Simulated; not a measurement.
# Ga3IrRu: one candidate of a structure search

Aim: relax a trial structure of Ga3IrRu and see where it ends.

Method: DFT PBE, scalar-relativistic, plane waves, PAW.

1 further run of the same task is left out (it didn't finish).

### Step 1. The system as given

The structure is cubic, space group Pm-3m (No. 221). The conventional cell has a = 4.106 Å, b = 4.106 Å, c = 4.106 Å, α = 90.00°, β = 90.00°, γ = 90.00°. Around Ga (site symmetry 4/mmm) lie 2 Ir at 2.05 Å. Ru (site symmetry m-3m) is surrounded by 12 Ga at 2.90 Å. Ir (site symmetry m-3m) is surrounded by 6 Ga at 2.05 Å.

As a file:

```
CELL_PARAMETERS angstrom
4.10591 0.00000 0.00000
0.00000 4.10591 0.00000
0.00000 0.00000 4.10591
ATOMIC_POSITIONS crystal
Ga 0.50000 0.50000 0.00000
Ga 0.00000 0.50000 0.50000
Ga 0.50000 0.00000 0.50000
Ru 0.00000 0.00000 0.00000
Ir 0.50000 0.50000 0.50000
```

Recipe of the guess: species swapped into a database cell of LaTiO3 (Pm-3m, No. 221), with Ru on the La sites, Ir on the Ti sites and Ga on the O sites. Lengths come from tabulated atomic sizes and are only a guess.

### Step 2. The guess as it stands, on a coarse mesh

input.yaml reads:

```yaml
crystal:
  lattice:
    - [4.10591023, 0.0, 0.0]
    - [0.0, 4.10591023, 0.0]
    - [0.0, 0.0, 4.10591023]
  atoms:
    - { symbol: Ga, position: [0.5, 0.5, 0.0] }
    - { symbol: Ga, position: [0.0, 0.5, 0.5] }
    - { symbol: Ga, position: [0.5, 0.0, 0.5] }
    - { symbol: Ru, position: [0.0, 0.0, 0.0] }
    - { symbol: Ir, position: [0.5, 0.5, 0.5] }
basis:
  ecutwfc: 420
kpoints:
  mp_grid: { grid: [4, 4, 4] }
hamiltonian:
  xc: pbe
scf:
  occupations: { method: gaussian, width: 0.1 }
  lower_state_search: "off"
output:
  forces: true
  stress: true
  eigenvalues: true
```

On the command line:

```sh
> dft run input.yaml --threads 1 --pin off --max-ram 2560MiB --backend cpu --events-out ev --progress --plain --runs-dir out
```

The program printed, cut to the lines that bear on the results:

```text
[...]
SCF converged after 8 iterations
Free energy (F): -29153.306768 eV
[...]
E sigma→0 (E₀):  -29153.299717 eV
Entropy (-TS):   -0.014103 eV (-2.821 meV/atom)
Fermi energy:    18.765348 eV
[...]
--- Forces (eV/Å), atoms counted from 1 ---
  atom   1  Ga     0.00000000    -0.00000000    -0.00000000
  atom   2  Ga     0.00000000     0.00000000     0.00000000
  atom   3  Ga     0.00000000    -0.00000000    -0.00000000
  atom   4  Ru    -0.00000000     0.00000000     0.00000000
  atom   5  Ir     0.00000000     0.00000000     0.00000000
[...]
--- Stress (GPa, compression-positive) ---
       91.962694      -0.000000       0.000000
        0.000000      91.962694      -0.000000
        0.000000      -0.000000      91.962694
  P = ⅓ Tr σ = 91.9627 GPa (919.627 kbar)
--- Band table (eV; the first three rows and the last of 10) ---
[...]
```

It took 2.6 s on 1 thread of Arm Neoverse V1, shared host; peak memory 0.34 GiB.

From the probe: pressure 92.0 GPa, largest force 0.00 eV/Å, gap on this mesh none (metal). A cheap, loose relaxation comes first.

### Step 3. A loose first relaxation

input.yaml, as its differences from that of step 2:

```diff
@@ -24 +24,6 @@
   eigenvalues: true
+relax:
+  adjacent_minimum: "off"
+  f_tol: 0.04
+  max_steps: 70
+  cell: { stress_tol: 0.4 }
```

On the command line:

```sh
> dft run input.yaml --threads 1 --pin off --max-ram 2560MiB --backend cpu --events-out ev --progress --plain --runs-dir out
```

The program printed:

```text
Warning: RAYON_NUM_THREADS=1 ignored (pool sized by the plan → 1); use --threads N
Engine: dft, aarch64-unknown-linux-gnu
Pseudopotentials: kind: paw
Pseudopotential: Ga, paw, valence charge 13, recommended cutoff 420 eV (normal), Ga.paw
Pseudopotential: Ru, paw, valence charge 16, recommended cutoff 420 eV (normal), Ru.paw
Pseudopotential: Ir, paw, valence charge 17, recommended cutoff 420 eV (normal), Ir.paw
Functional definition: PBE
  parameter kappa = 0.804
  parameter beta = 0.06672455060314922
  exchange = pbe_x(kappa = kappa, mu = beta*pi^2/3)
  correlation = pbe_c(beta = beta)
Crystal: 5 atoms, lattice volume = 69.219 Å³
Basis set: ecut = 420 eV, 1357 PW (Γ), exchange–correlation on 60×60×60 points (8 copies of the dense FFT grid, shifted against one another)
Bands: 44, of which v1, the nominal top of the filled ones, is band 36 counted from 1 (35 counted from 0)
Symmetry: 48 space group operations
Space group: Pm-3m (ITA 221), of the structure as read, at distance tolerance 4.1e-5 Å
k-points: 10 of 64
Non-local potential: Ga, projectors of the file, l = 0: 2, l = 1: 2, l = 2: 3, l = 3: 1
Non-local potential: Ru, projectors of the file, l = 0: 3, l = 1: 2, l = 2: 2, l = 3: 1
Non-local potential: Ir, projectors of the file, l = 0: 3, l = 1: 2, l = 2: 2, l = 3: 1
PAW form: soft (Blöchl's): semilocal exchange-correlation on the pseudo side does not see the compensation charge
PAW one-centre angular grid: Ga, 590 points (default); XC on 64 Gauss nodes
PAW one-centre angular grid: Ru, 590 points (default); XC on 64 Gauss nodes
PAW one-centre angular grid: Ir, 590 points (default); XC on 64 Gauss nodes
Initial density: superposition of atomic densities (neutral atoms: chi_scale 0, normalization atom), corrected by the library's trained network
Initial wavefunctions: pseudopotential atomic-orbital guess
Functional: x = pbe(κ = 0.804, μ = 0.2195149727645171), c = pbe(β = 0.06672455060314922)
SCF iter   1: F=—  HF=-29153.456830 eV  |F-HF|=—  |Δ(HF+E_count)|=         —  Δρ=2.96e-2  dr2=1.31e0  ethr=1.77e-3  ⟨swp⟩=6.8  Hψ=1624  notcnv=0
preconditioner: auto → Resta (q_TF=auto, 2.746 Å⁻¹)  ε∞=6.2  [insulator: Δε(μ)=0.237 eV  Ē_g=14.688 eV  σ=0.100 eV  W_gap=0.69  n_scr=26 (ndim 8)  ℏωp=33.4 eV  f_vac=0.000  D(μ)=1.19/eV (n_scr^D=6)  ε∞_Penn≈6.2]
SCF iter   2: F=—  HF=-29153.347471 eV  |F-HF|=—  |Δ(HF+E_count)|=   1.09e-1  Δρ=1.29e-2  dr2=2.99e-1  ethr=1.77e-3  ⟨swp⟩=1.8  Hψ=548  notcnv=0  defer=4
SCF iter   3: F=—  HF=-29153.308328 eV  |F-HF|=—  |Δ(HF+E_count)|=   3.91e-2  Δρ=2.12e-3  dr2=6.32e-3  ethr=4.15e-4  ⟨swp⟩=2.0  Hψ=495  notcnv=0  defer=18
SCF iter   4: F=—  HF=-29153.307654 eV  |F-HF|=—  |Δ(HF+E_count)|=   6.74e-4  Δρ=1.23e-3  dr2=1.01e-3  ethr=8.77e-6  ⟨swp⟩=2.0  Hψ=745  notcnv=0  defer=22
SCF iter   5: F=—  HF=-29153.306796 eV  |F-HF|=—  |Δ(HF+E_count)|=   8.59e-4  Δρ=3.31e-4  dr2=5.28e-5  ethr=1.40e-6  ⟨swp⟩=2.0  Hψ=672  notcnv=0  defer=22
SCF iter   6: F=—  HF=-29153.306769 eV  |F-HF|=—  |Δ(HF+E_count)|=   2.67e-5  Δρ=7.37e-5  dr2=4.95e-6  ethr=7.33e-8  ⟨swp⟩=2.1  Hψ=642  notcnv=0  defer=22
SCF iter   7: F=—  HF=-29153.306768 eV  |F-HF|=—  |Δ(HF+E_count)|=   8.23e-7  Δρ=2.04e-5  dr2=2.87e-7  ethr=6.87e-9  ⟨swp⟩=2.0  Hψ=675  notcnv=0  defer=22
SCF iter   8: F=-29153.306768 eV  HF=-29153.306768 eV  |F-HF|=5.78e-9  |Δ(HF+E_count)|=   3.09e-8  Δρ=5.05e-6  dr2=2.16e-8  ethr=1.39e-10  ⟨swp⟩=8.2  Hψ=1814  notcnv=0
SCF 1 converged in 8 iterations: F = -29153.306768 eV  dr2 = 2.16e-8
relax step   1: F+E_penalty+E_count = -29153.30676813 eV  Δ(F+E_penalty+E_count) = +0.000e0 eV  max|allowed force component| = 1.998e-29 eV/Å  Δτ_max = 0.0000 Å  P = +91.963 GPa  Ω = 69.219 Å³  (8 SCF iters, dr2 threshold 1.00e-7 eV, accepted)
Crystal: 5 atoms, lattice volume = 79.844 Å³
Basis set: ecut = 420 eV, 1551 PW (Γ), exchange–correlation on 60×60×60 points (8 copies of the dense FFT grid, shifted against one another)
Initial density: handed on by an earlier stage of this run
Initial wavefunctions: those handed on with the density
iter 1 solved again at ethr=1.50e-3 eV; its pass at ethr=3.10e-3 eV (dr2=1.08e0 eV) is discarded
SCF iter   1: F=—  HF=-29157.685487 eV  |F-HF|=—  |Δ(HF+E_count)|=         —  Δρ=2.42e-2  dr2=1.08e0  ethr=1.50e-3  ⟨swp⟩=1.2  Hψ=2405  notcnv=0
preconditioner: auto → Resta (q_TF=auto, 2.682 Å⁻¹)  ε∞=6.1  [insulator: Δε(μ)=0.228 eV  Ē_g=13.800 eV  σ=0.100 eV  W_gap=0.75  n_scr=26 (ndim 8)  ℏωp=31.1 eV  f_vac=0.000  D(μ)=1.52/eV (n_scr^D=6)  ε∞_Penn≈6.1]
SCF iter   2: F=—  HF=-29157.595051 eV  |F-HF|=—  |Δ(HF+E_count)|=   9.04e-2  Δρ=1.13e-2  dr2=2.63e-1  ethr=1.50e-3  ⟨swp⟩=1.9  Hψ=470  notcnv=0
SCF iter   3: F=—  HF=-29157.569086 eV  |F-HF|=—  |Δ(HF+E_count)|=   2.60e-2  Δρ=2.33e-3  dr2=4.10e-3  ethr=3.65e-4  ⟨swp⟩=2.0  Hψ=601  notcnv=0  defer=3
SCF iter   4: F=—  HF=-29157.566737 eV  |F-HF|=—  |Δ(HF+E_count)|=   2.35e-3  Δρ=1.07e-3  dr2=1.12e-3  ethr=5.70e-6  ⟨swp⟩=2.1  Hψ=748  notcnv=0  defer=3
SCF iter   5: F=—  HF=-29157.566270 eV  |F-HF|=—  |Δ(HF+E_count)|=   4.67e-4  Δρ=3.96e-4  dr2=2.48e-4  ethr=1.55e-6  ⟨swp⟩=2.5  Hψ=818  notcnv=0  defer=3
SCF iter   6: F=—  HF=-29157.566153 eV  |F-HF|=—  |Δ(HF+E_count)|=   1.17e-4  Δρ=7.06e-5  dr2=6.45e-6  ethr=3.44e-7  ⟨swp⟩=2.0  Hψ=663  notcnv=0  defer=3
SCF iter   7: F=-29157.566150 eV  HF=-29157.566150 eV  |F-HF|=3.55e-8  |Δ(HF+E_count)|=   2.59e-6  Δρ=1.29e-5  dr2=1.71e-7  ethr=6.94e-10  ⟨swp⟩=8.5  Hψ=2368  notcnv=0
SCF 2 converged in 7 iterations: F = -29157.566150 eV  dr2 = 1.71e-7
relax step   2: F+E_penalty+E_count = -29157.56615012 eV  Δ(F+E_penalty+E_count) = -4.259e0 eV  max|allowed force component| = 7.163e-29 eV/Å  Δτ_max = 0.0000 Å  P = +42.071 GPa  Ω = 79.844 Å³  energy of the carried Pulay correction = -8.100e-3 eV  (7 SCF iters, dr2 threshold 5.00e-7 eV, accepted)
Crystal: 5 atoms, lattice volume = 91.660 Å³
Basis set: ecut = 420 eV, 1791 PW (Γ), exchange–correlation on 60×60×60 points (8 copies of the dense FFT grid, shifted against one another)
iter 1 solved again at ethr=1.59e-3 eV; its pass at ethr=3.10e-3 eV (dr2=1.14e0 eV) is discarded
SCF iter   1: F=—  HF=-29159.566813 eV  |F-HF|=—  |Δ(HF+E_count)|=         —  Δρ=2.26e-2  dr2=1.14e0  ethr=1.59e-3  ⟨swp⟩=1.0  Hψ=2467  notcnv=0
preconditioner: auto → Resta (q_TF=auto, 2.621 Å⁻¹)  ε∞=6.0  [insulator: Δε(μ)=0.245 eV  Ē_g=13.006 eV  σ=0.100 eV  W_gap=0.86  n_scr=26 (ndim 8)  ℏωp=29.0 eV  f_vac=0.000  D(μ)=2.03/eV (n_scr^D=18)  ε∞_Penn≈6.0]
SCF iter   2: F=—  HF=-29159.491429 eV  |F-HF|=—  |Δ(HF+E_count)|=   7.54e-2  Δρ=1.08e-2  dr2=2.95e-1  ethr=1.59e-3  ⟨swp⟩=1.3  Hψ=444  notcnv=0
SCF iter   3: F=—  HF=-29159.471106 eV  |F-HF|=—  |Δ(HF+E_count)|=   2.03e-2  Δρ=2.90e-3  dr2=7.08e-3  ethr=4.09e-4  ⟨swp⟩=2.2  Hψ=803  notcnv=0  defer=3
SCF iter   4: F=—  HF=-29159.464208 eV  |F-HF|=—  |Δ(HF+E_count)|=   6.90e-3  Δρ=1.15e-3  dr2=1.52e-3  ethr=9.84e-6  ⟨swp⟩=2.5  Hψ=815  notcnv=0  defer=3
SCF iter   5: F=—  HF=-29159.463911 eV  |F-HF|=—  |Δ(HF+E_count)|=   2.97e-4  Δρ=5.34e-4  dr2=2.51e-4  ethr=2.11e-6  ⟨swp⟩=2.0  Hψ=771  notcnv=0  defer=3
SCF iter   6: F=—  HF=-29159.463775 eV  |F-HF|=—  |Δ(HF+E_count)|=   1.36e-4  Δρ=7.59e-5  dr2=6.15e-6  ethr=3.49e-7  ⟨swp⟩=2.3  Hψ=797  notcnv=0  defer=3
SCF iter   7: F=-29159.463775 eV  HF=-29159.463776 eV  |F-HF|=1.86e-7  |Δ(HF+E_count)|=   9.60e-7  Δρ=1.88e-5  dr2=3.35e-7  ethr=6.94e-10  ⟨swp⟩=8.5  Hψ=2366  notcnv=0
SCF 3 converged in 7 iterations: F = -29159.463775 eV  dr2 = 3.35e-7
relax step   3: F+E_penalty+E_count = -29159.46377550 eV  Δ(F+E_penalty+E_count) = -1.898e0 eV  max|allowed force component| = 1.735e-29 eV/Å  Δτ_max = 0.0000 Å  P = +12.575 GPa  Ω = 91.660 Å³  energy of the carried Pulay correction = -1.586e-2 eV  (7 SCF iters, dr2 threshold 5.00e-7 eV, accepted)
[... 12 lines left out ...]
relax step   4: F+E_penalty+E_count = -29159.74347674 eV  Δ(F+E_penalty+E_count) = -2.797e-1 eV  max|allowed force component| = 1.567e-29 eV/Å  Δτ_max = 0.0000 Å  P = +2.566 GPa  Ω = 97.820 Å³  energy of the carried Pulay correction = -1.948e-2 eV  (7 SCF iters, dr2 threshold 5.00e-7 eV, accepted)
[... 10 lines left out ...]
relax step   5: F+E_penalty+E_count = -29159.75677457 eV  Δ(F+E_penalty+E_count) = -1.330e-2 eV  max|allowed force component| = 1.383e-29 eV/Å  Δτ_max = 0.0000 Å  P = -0.202 GPa  Ω = 99.795 Å³  energy of the carried Pulay correction = -2.059e-2 eV  (6 SCF iters, dr2 threshold 5.00e-7 eV, accepted)
[... 13 lines left out ...]
relax step   6: F+E_penalty+E_count = -29159.90097928 eV  Δ(F+E_penalty+E_count) = -1.442e-1 eV  max|allowed force component| = 7.573e-30 eV/Å  Δτ_max = 0.0000 Å  P = +2.620 GPa  Ω = 99.795 Å³  stress off target by 2.62e0 GPa  SCF on the basis re-selected at this cell (its energy is not comparable with the rows above)  (8 SCF iters)
[... 12 lines left out ...]
relax step   7: F+E_penalty+E_count = -29159.91992549 eV  Δ(F+E_penalty+E_count) = -1.895e-2 eV  max|allowed force component| = 1.315e-29 eV/Å  Δτ_max = 0.0000 Å  P = +0.704 GPa  Ω = 101.713 Å³  energy of the carried Pulay correction = -7.336e-4 eV  (6 SCF iters, dr2 threshold 5.00e-7 eV, accepted)
[... 12 lines left out ...]
relax step   8: F+E_penalty+E_count = -29159.92126885 eV  Δ(F+E_penalty+E_count) = -1.343e-3 eV  max|allowed force component| = 4.554e-29 eV/Å  Δτ_max = 0.0000 Å  P = +0.034 GPa  Ω = 102.436 Å³  energy of the carried Pulay correction = -1.044e-3 eV  (6 SCF iters, dr2 threshold 5.00e-7 eV, accepted)
iter 1 solved again at ethr=1.79e-7 eV; its pass at ethr=3.10e-3 eV (dr2=1.29e-4 eV) is discarded
SCF iter   1: F=—  HF=-29159.920341 eV  |F-HF|=—  |Δ(HF+E_count)|=         —  Δρ=5.07e-4  dr2=6.48e-6  ethr=1.79e-7  ⟨swp⟩=3.0  Hψ=2705  notcnv=0
preconditioner: auto → Resta (q_TF=auto, 2.573 Å⁻¹)  ε∞=5.8  [insulator: Δε(μ)=0.138 eV  Ē_g=12.473 eV  σ=0.100 eV  W_gap=0.67  n_scr=26 (ndim 8)  ℏωp=27.5 eV  f_vac=0.000  D(μ)=5.38/eV (n_scr^D=56)  ε∞_Penn≈5.8]
SCF iter   2: F=—  HF=-29159.921754 eV  |F-HF|=—  |Δ(HF+E_count)|=   1.41e-3  Δρ=2.58e-4  dr2=1.95e-6  ethr=9.00e-9  ⟨swp⟩=2.4  Hψ=768  notcnv=0
SCF iter   3: F=—  HF=-29159.922211 eV  |F-HF|=—  |Δ(HF+E_count)|=   4.56e-4  Δρ=3.77e-5  dr2=4.64e-8  ethr=2.70e-9  ⟨swp⟩=2.0  Hψ=608  notcnv=0
SCF iter   4: F=—  HF=-29159.922220 eV  |F-HF|=—  |Δ(HF+E_count)|=   9.77e-6  Δρ=3.68e-6  dr2=9.10e-9  ethr=6.44e-11  ⟨swp⟩=2.0  Hψ=701  notcnv=0
iter 5 did not close the SCF: its close was put off for the readings that it lacked (scf_convergence_deferred on its scf_iter line)
SCF iter   5: F=-29159.922220 eV  HF=-29159.922220 eV  |F-HF|=2.18e-10  |Δ(HF+E_count)|=   1.61e-9  Δρ=1.12e-6  dr2=1.53e-9  ethr=1.26e-11  ⟨swp⟩=2.0  Hψ=620  notcnv=0
SCF iter   6: F=-29159.922220 eV  HF=-29159.922220 eV  |F-HF|=2.76e-10  |Δ(HF+E_count)|=  6.80e-10  Δρ=5.08e-7  dr2=3.67e-10  ethr=2.12e-12  ⟨swp⟩=2.0  Hψ=1449  notcnv=0
SCF 9 converged in 6 iterations: F = -29159.922220 eV  dr2 = 3.67e-10
relax step   9: F+E_penalty+E_count = -29159.92222035 eV  Δ(F+E_penalty+E_count) = -9.515e-4 eV  max|allowed force component| = 1.834e-28 eV/Å  Δτ_max = 0.0000 Å  P = +0.009 GPa  Ω = 102.436 Å³  stress off target by 9.04e-3 GPa  SCF on the basis re-selected at this cell (its energy is not comparable with the rows above)  (6 SCF iters)
basis re-selected at this cell: Δ(F+E_penalty+E_count) = -9.515e-4 eV, ΔP = -0.025 GPa vs the last step (what re-selecting the basis moved, of the pressure what is left beyond the Pulay correction that the steps carried, after the strain that the cell walked since its last selection, with what the two solves' SCF thresholds leave and, on support functions, any second-order correction that the steps lacked; it is no measure of the basis error at this ecutwfc). This SCF's stress stands 9.04e-3 GPa from its target on what of the cell is left free (relax.cell.stress_tol is 4.00e-1 GPa) and its largest allowed force component is 1.83e-28 eV/Å (relax.f_tol is 4.00e-2 eV/Å): within both
SCF converged after 6 iterations
Free energy (F): -29159.922220 eV
Harris-Foulkes:  -29159.922220 eV  (|F-HF|=2.76e-10)
Internal energy: -29159.895315 eV  (E = F + TS)
E sigma→0 (E₀):  -29159.908768 eV
Entropy (-TS):   -0.026906 eV (-5.381 meV/atom)
Fermi energy:    11.279736 eV
--- Per-component energies (eV) ---
  E_band       = -598.181316
  E_kinetic    = 1485.929930
  E_local      = -9696.761825  (includes V_loc(G=0)·N_el)
  E_nonlocal   = 1695.805106
  E_hartree    = 4155.362098
  E_xc         = -661.696884
  E_vxc        = -707.194855  (∫ρ·V_xc dr)
  E_paw        = -18650.980880  (= ΣΔE_a)
  E_vpaw       = -1686.684122  (= ΣTr[D̂ρ^β])
  E_aug_tail   = -0.000488  (compensation charges beyond the density's cutoff)
  E_ewald      = -7487.552371
  E_smearing   = -0.026906  (= −TS)
  E_closure    = 0.000000  (closes the sum)
  Σ components = -29159.922220   (vs F -29159.922220, Δ=0.00e0)
--- Forces (eV/Å), atoms counted from 1 ---
  atom   1  Ga    -0.00000000     0.00000000    -0.00000000
  atom   2  Ga    -0.00000000     0.00000000    -0.00000000
  atom   3  Ga    -0.00000000     0.00000000    -0.00000000
  atom   4  Ru     0.00000000     0.00000000    -0.00000000
  atom   5  Ir    -0.00000000    -0.00000000     0.00000000
  max |Σ_I F_I| component: 2.61e-28 eV/Å
--- Stress (GPa, compression-positive) ---
        0.009044      -0.000000       0.000000
       -0.000000       0.009044       0.000000
        0.000000       0.000000       0.009044
  P = ⅓ Tr σ = 0.0090 GPa (0.090 kbar)
--- Band table (eV; the first three rows and the last of 10) ---
  k-point 0: bands = ["-80.9284", "-59.9960", "-37.9339", "-37.9339", "-37.9339", "-30.0579", "-30.0579", "-30.0579", "-4.0285", "-3.9869", "-3.9869", "-3.9203", "-3.9203", "-3.9203", "-3.8272", "-3.8272", "-3.7857", "-3.7857", "-3.7857", "-3.7338", "-3.6871", "-3.6871", "-3.6871", "1.3853", "4.9055", "4.9055", "8.4561", "8.4561", "8.4561", "9.3513", "9.3513", "9.3513", "10.3622", "10.3622", "10.8852", "10.8852", "10.8852", "11.9605", "13.7355", "13.7355", "14.6953", "14.6953", "14.6953", "16.1482"]
  k-point 1: bands = ["-80.9284", "-59.9960", "-37.9361", "-37.9339", "-37.9339", "-30.0582", "-30.0578", "-30.0578", "-4.0159", "-3.9860", "-3.9161", "-3.9125", "-3.8837", "-3.8837", "-3.8248", "-3.8146", "-3.7895", "-3.7852", "-3.7852", "-3.7443", "-3.7144", "-3.7144", "-3.6871", "1.7678", "4.7657", "4.9884", "7.6632", "8.0529", "8.0529", "8.4866", "9.4253", "9.4253", "10.0818", "10.6703", "10.8357", "11.4051", "11.4051", "12.4169", "13.5229", "14.2296", "14.6898", "14.8276", "14.8276", "15.7430"]
  k-point 2: bands = ["-80.9284", "-59.9960", "-37.9383", "-37.9340", "-37.9340", "-30.0585", "-30.0578", "-30.0578", "-4.0135", "-3.9851", "-3.9115", "-3.8268", "-3.8236", "-3.8236", "-3.8230", "-3.7955", "-3.7936", "-3.7755", "-3.7755", "-3.7744", "-3.7744", "-3.7614", "-3.6871", "2.3732", "4.3048", "5.0781", "6.7693", "7.7848", "7.7848", "8.5184", "9.3555", "9.3555", "9.7979", "10.7849", "10.8865", "11.9689", "12.2170", "12.2170", "13.3776", "13.7601", "14.1012", "14.1012", "14.6818", "16.6524"]
  k-point 9: bands = ["-80.9284", "-59.9960", "-37.9385", "-37.9385", "-37.9385", "-30.0584", "-30.0584", "-30.0584", "-3.8436", "-3.8436", "-3.8436", "-3.8426", "-3.8255", "-3.8255", "-3.8255", "-3.7864", "-3.7864", "-3.7864", "-3.7725", "-3.7725", "-3.7141", "-3.7141", "-3.7141", "5.5106", "5.5106", "5.5106", "5.5303", "6.7055", "6.7055", "6.7055", "6.9222", "6.9222", "11.0565", "11.0565", "11.4476", "11.4476", "11.4476", "11.6253", "11.7454", "11.7454", "11.7454", "18.3888", "18.3888", "18.3888"]
--- Relaxed structure (7 steps of the walk, 7 accepted, 2 SCFs on fresh bases) ---
  F+E_penalty+E_count = -29159.92222035 eV   max|allowed force component| = 1.834e-28 eV/Å   (the final SCF, on the basis selected at the relaxed cell)
  cell:  # Å, volume = 102.4357 Å³
    - [4.67897226353025, 7.959507348287873e-33, -3.980255218400287e-33]
    - [8.473088666791136e-33, 4.67897226353025, 1.2839532962581572e-34]
    - [-5.0074178554068125e-33, -1.2839532962581572e-34, 4.67897226353025]
  atoms:
    - { symbol: Ga, position: [0.49999999999999994, 0.49999999999999994, -1.221517831540271e-38] }
    - { symbol: Ga, position: [-1.394057226069123e-36, 0.49999999999999994, 0.49999999999999994] }
    - { symbol: Ga, position: [0.49999999999999994, 5.802209703215589e-37, 0.49999999999999994] }
    - { symbol: Ru, position: [2.5300688099318235e-36, -1.2520557779260056e-36, -2.565187447805672e-37] }
    - { symbol: Ir, position: [0.49999999999999994, 0.49999999999999994, 0.49999999999999994] }
```

Run time: 27 s. Hardware: 1 thread of Arm Neoverse V1, shared host; peak memory 0.39 GiB.

The steps of the relaxation:

```
step  energy from step 1 (eV/cell)  largest force component (eV/Å)  pressure (GPa)  volume (Å³)
   1                        0.0000                          0.0000           91.96        69.22
   2                       -4.2594                          0.0000           42.07        79.84
   3                       -6.1570                          0.0000           12.57        91.66
   4                       -6.4367                          0.0000            2.57        97.82
   5                       -6.4500                          0.0000           -0.20        99.80
   6                       -6.5942                          0.0000            2.62        99.80
   7                       -6.6132                          0.0000            0.70       101.71
   8                       -6.6145                          0.0000            0.03       102.44
   9                       -6.6155                          0.0000            0.01       102.44
```

Step 1 is the start. Steps 6, 9 each repeat the geometry before them on a plane-wave basis chosen anew, so the energy can jump there without any move.

|  | before | after | change |
| --- | --- | --- | --- |
| a (Å) | 4.106 | 4.679 | +14.0 % |
| b (Å) | 4.106 | 4.679 | +14.0 % |
| c (Å) | 4.106 | 4.679 | +14.0 % |
| volume (Å³/atom) | 13.84 | 20.49 | +48.0 % |
| shortest distance (Å) | 2.053 | 2.339 | +14.0 % |
| space group (0.01 Å) | Pm-3m | Pm-3m | same |

The run keeps the 48 symmetry operations of the start, so it could not have lowered the symmetry.

(Part 1 of 2 ends here.)
